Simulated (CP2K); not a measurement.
**SnH3O3 (SMILES [OH][Sn]([OH])[OH]): PM3**

Aim: the vertical ionisation energy of SnH3O3 at PM3, from 2 runs. Input form: an ASE script.

Program for the calculation: CP2K 2026.2.

2 further runs of the same task are left out: 2 set aside as unsound or not needed.

### Step 1. Starting point

The species is SnH3O3 (7 atoms), meant as a doublet with charge 0. SMILES: `[OH][Sn]([OH])[OH]`. The shape comes from GFN2-xTB, which is rough for such elements, and wasn't checked as a minimum. This is one conformer, not always the lowest.

Bond lengths: O1–Sn2 2.097 Å, Sn2–O3 2.098 Å, Sn2–O4 2.099 Å, O1–H5 0.957 Å, O3–H6 0.957 Å, O4–H7 0.957 Å. Angles: O1–Sn2–O3 105.8°, O1–Sn2–O4 105.9°, O3–Sn2–O4 106.2°, Sn2–O1–H5 115.6°, Sn2–O3–H6 116.0°, Sn2–O4–H7 115.6°.

### Step 2. Energy and forces at PM3

molecule.xyz reads:

```xyz
7

O     -1.608770     1.000340    -0.381770
Sn    -0.430330    -0.658930     0.125560
O      0.681450    -0.076360     1.806340
O      0.949690    -0.885180    -1.439380
H     -1.834870     1.583330     0.342920
H      1.584890    -0.390150     1.842010
H      0.657940    -0.573060    -2.295690
```

run.py reads:

```python
import numpy as np
from ase.io import read
from ase.calculators.cp2k import CP2K

atoms = read("molecule.xyz")
atoms.set_cell([19.4, 18.5, 20.1])
atoms.center()
template = """
&FORCE_EVAL
   METHOD QS
   &DFT
      MULTIPLICITY 2
      UKS T
      &QS
         METHOD PM3
         EPS_DEFAULT 1.0E-10
         &SE
            &COULOMB
               CUTOFF [angstrom] 50
               RC_RANGE [angstrom] 0
            &END COULOMB
            &EXCHANGE
               CUTOFF [angstrom] 50
               RC_RANGE [angstrom] 0
            &END EXCHANGE
         &END SE
      &END QS
      &POISSON
         PERIODIC NONE
         POISSON_SOLVER ANALYTIC
      &END POISSON
      &SCF
         SCF_GUESS ATOMIC
         EPS_SCF 1.0E-06
         MAX_SCF 80
         ADDED_MOS 4
         &DIAGONALIZATION
            ALGORITHM STANDARD
         &END DIAGONALIZATION
         &MIXING
            METHOD DIRECT_P_MIXING
            ALPHA 0.4
         &END MIXING
      &END SCF
      &PRINT
         &MOMENTS
            PERIODIC F
            REFERENCE COM
            MAX_MOMENT 1
         &END MOMENTS
         &MO ON
            ENERGIES T
            OCCUPATION_NUMBERS T
            NDIGITS 6
            &EACH
               QS_SCF 0
            &END EACH
            ADD_LAST NUMERIC
         &END MO
         &HIRSHFELD OFF
         &END HIRSHFELD
      &END PRINT
   &END DFT
   &SUBSYS
   &END SUBSYS
&END FORCE_EVAL
"""
calculator = CP2K(command="cp2k.psmp -s", label="calc", inp=template, basis_set=None, basis_set_file=None, potential_file=None, pseudo_potential=None, xc=None, cutoff=None, max_scf=None, charge=None, uks=False,
            force_eval_method=None, print_level="LOW", poisson_solver=None, stress_tensor=False)
atoms.calc = calculator
print("E / eV:", round(atoms.get_potential_energy(), 6))
forces = atoms.get_forces()
print(np.array2string(forces, precision=5, suppress_small=True))
print("largest force / (eV/A): %.4f" % np.linalg.norm(forces, axis=1).max())
```

The run is started by

```console
$ OMP_NUM_THREADS=1 python run.py
```

Standard output:

```text
E / eV: -1009.326514
[[ 1.25423 -1.50577  1.33043]
 [ 1.65401  2.516   -0.48698]
 [-0.51989 -1.02339 -2.05615]
 [-1.99931  0.5815   1.14085]
 [ 0.19928 -0.55287 -0.69453]
 [-0.86724  0.29066 -0.03456]
 [ 0.27893 -0.30613  0.80094]]
largest force / (eV/A): 3.0501
```

calc.out, shortened:

```text
CP2K| version string:                                       CP2K version 2026.2
[...]
 GLOBAL| Method name                                                        CP2K
[...]
 GLOBAL| Run type                                                   ENERGY_FORCE
[...]
 *** WARNING in qs_kind_types.F:2264 :: Information provided in the input ***
 *** file regarding BASIS for KIND <O> will be ignored!                   ***
 *** WARNING in qs_kind_types.F:2264 :: Information provided in the input ***
 *** file regarding BASIS for KIND <Sn> will be ignored!                  ***
 *** WARNING in qs_kind_types.F:2264 :: Information provided in the input ***
 *** file regarding BASIS for KIND <H> will be ignored!                   ***
[...]
                             - Atoms:                                          7
[...]
                             - Spherical basis functions:                     19
[...]
 Number of electrons:                                                         13
[...]
     1 P_Mix/Diag. 0.40E+00    0.0     0.43315382       -32.4663633689 -3.25E+01
[...]
    15 DIIS/Diag.  0.37E-06    0.0     0.00000068       -37.0920685068 -2.90E-11
  *** SCF run converged in    15 steps ***
  Core-core repulsion energy [eV]:                           1305.43376699545865
  Core Hamiltonian energy [eV]:                             -1688.76588386996673
  Two-electron integral energy [eV]:                        -1251.98879459596969
  Electronic energy [eV]:                                   -2314.76028116795169
  Total energy [eV]:                                        -1009.32651417249292
  Atomic reference energy [eV]:                              1003.79148615753854
  Heat of formation [kcal/mol]:                              -127.64078840271361
[...]
 SE_DIPOLE| Moment [Debye]          1.22305562       1.90138181      -0.39245026
 SE_DIPOLE| Derivative [a.u.]       0.00000000       0.00000000       0.00000000
 ENERGY| Total FORCE_EVAL ( QS ) energy [hartree]            -37.092068506814996
[...]
```

Run time: 1.3 s. Hardware: 1 thread of AMD EPYC 9R45 (Zen 5), shared host; peak memory 0.19 GiB.

### Step 3. The singlet cation, same level

molecule.xyz is that of step 2.

run.py reads:

```python
import numpy as np
from ase.io import read
from ase.calculators.cp2k import CP2K

atoms = read("molecule.xyz")
atoms.set_cell([19.4, 18.5, 20.1])
atoms.center()
template = """
&FORCE_EVAL
    METHOD QUICKSTEP
    &DFT
        CHARGE 1
        &QS
            METHOD PM3
            EPS_DEFAULT 1.0E-10
            &SE
                &COULOMB
                    CUTOFF [angstrom] 50
                    RC_RANGE [angstrom] 0
                &END COULOMB
                &EXCHANGE
                    CUTOFF [angstrom] 50
                    RC_RANGE [angstrom] 0
                &END EXCHANGE
            &END SE
        &END QS
        &POISSON
            PERIODIC NONE
            POISSON_SOLVER ANALYTIC
        &END POISSON
        &SCF
            SCF_GUESS ATOMIC
            EPS_SCF 1.0E-06
            MAX_SCF 150
            &DIAGONALIZATION
                ALGORITHM STANDARD
            &END DIAGONALIZATION
            &MIXING
                METHOD DIRECT_P_MIXING
                ALPHA 0.4
            &END MIXING
        &END SCF
        &PRINT
            &MOMENTS
                PERIODIC F
                REFERENCE COM
                MAX_MOMENT 1
            &END MOMENTS
            &MO ON
                ENERGIES T
                OCCUPATION_NUMBERS T
                NDIGITS 6
                &EACH
                    QS_SCF 0
                &END EACH
                ADD_LAST NUMERIC
            &END MO
            &HIRSHFELD OFF
            &END HIRSHFELD
        &END PRINT
    &END DFT
    &SUBSYS
    &END SUBSYS
&END FORCE_EVAL
"""
calc = CP2K(command="cp2k.psmp -s", label="run", inp=template, basis_set=None, basis_set_file=None, potential_file=None, pseudo_potential=None, xc=None, cutoff=None, max_scf=None, charge=None, uks=False,
            force_eval_method=None, print_level="LOW", poisson_solver=None, stress_tensor=False)
atoms.calc = calc
e = atoms.get_potential_energy()
f = atoms.get_forces()
print(f"energy = {e:.6f} eV")
print("forces (eV/angstrom):")
for s, v in zip(atoms.get_chemical_symbols(), f):
    print(f"{s:2s} {v[0]:10.5f} {v[1]:10.5f} {v[2]:10.5f}")
```

The run is started by

```console
$ OMP_NUM_THREADS=1 python run.py
```

Standard output:

```text
energy = -999.727443 eV
forces (eV/angstrom):
O     1.74444   -2.60863    1.48557
Sn    2.79300    4.26414   -0.82288
O    -1.34634   -1.44949   -2.85257
O    -2.74537    0.44345    2.09300
H    -0.03359   -0.40713   -0.52375
H    -0.63801    0.13078    0.13140
H     0.22587   -0.37311    0.48922
```

run.out, shortened:

```text
CP2K| version string:                                       CP2K version 2026.2
[...]
 GLOBAL| Method name                                                        CP2K
[...]
 GLOBAL| Run type                                                   ENERGY_FORCE
[...]
 *** WARNING in qs_kind_types.F:2264 :: Information provided in the input ***
 *** file regarding BASIS for KIND <O> will be ignored!                   ***
 *** WARNING in qs_kind_types.F:2264 :: Information provided in the input ***
 *** file regarding BASIS for KIND <Sn> will be ignored!                  ***
 *** WARNING in qs_kind_types.F:2264 :: Information provided in the input ***
 *** file regarding BASIS for KIND <H> will be ignored!                   ***
[...]
                             - Atoms:                                          7
[...]
                             - Spherical basis functions:                     19
[...]
 Number of electrons:                                                         24
[...]
     1 P_Mix/Diag. 0.40E+00    0.0     0.72797459       -31.9115779149 -3.19E+01
[...]
    18 DIIS/Diag.  0.77E-07    0.0     0.00000017       -36.7393091105 -4.19E-12
  *** SCF run converged in    18 steps ***
  Core-core repulsion energy [eV]:                           1305.43376699545865
  Core Hamiltonian energy [eV]:                             -1642.92631678899261
  Two-electron integral energy [eV]:                        -1324.46978607574306
  Electronic energy [eV]:                                   -2305.16120982686380
  Total energy [eV]:                                         -999.72744283140514
  Atomic reference energy [eV]:                              1003.79148615753854
  Heat of formation [kcal/mol]:                                93.71907293855250
[...]
 SE_DIPOLE| Moment [Debye]          1.39077243       2.17367293      -0.44707736
 SE_DIPOLE| Derivative [a.u.]       0.00000000       0.00000000       0.00000000
 ENERGY| Total FORCE_EVAL ( QS ) energy [hartree]            -36.739309110533725
[...]
```

It took 1.4 s on 1 thread of AMD EPYC 9R45 (Zen 5), shared host; peak memory 0.19 GiB.

### Step 4. Results

Level: PM3.

| quantity | value |
| --- | --- |
| doublet SnH3O3: total energy | -37.09207 Eh |
| doublet SnH3O3: dipole moment | 2.29 D |
| doublet SnH3O3: HOMO energy (highest over α and β) | -9.83 eV |
| doublet SnH3O3: LUMO energy (lowest over α and β) | -2.58 eV |
| doublet SnH3O3: heat of formation | -127.6 kcal/mol |
| singlet cation: total energy | -36.73931 Eh |
| singlet cation: HOMO energy | -17.69 eV |
| singlet cation: heat of formation | 93.7 kcal/mol |
| vertical ionisation energy (to the singlet cation) | 9.599 eV |

**Reading.** Removing an electron at fixed nuclei costs 9.60 eV (221 kcal/mol). Only the singlet of the ionised species was computed; a triplet could lie lower.
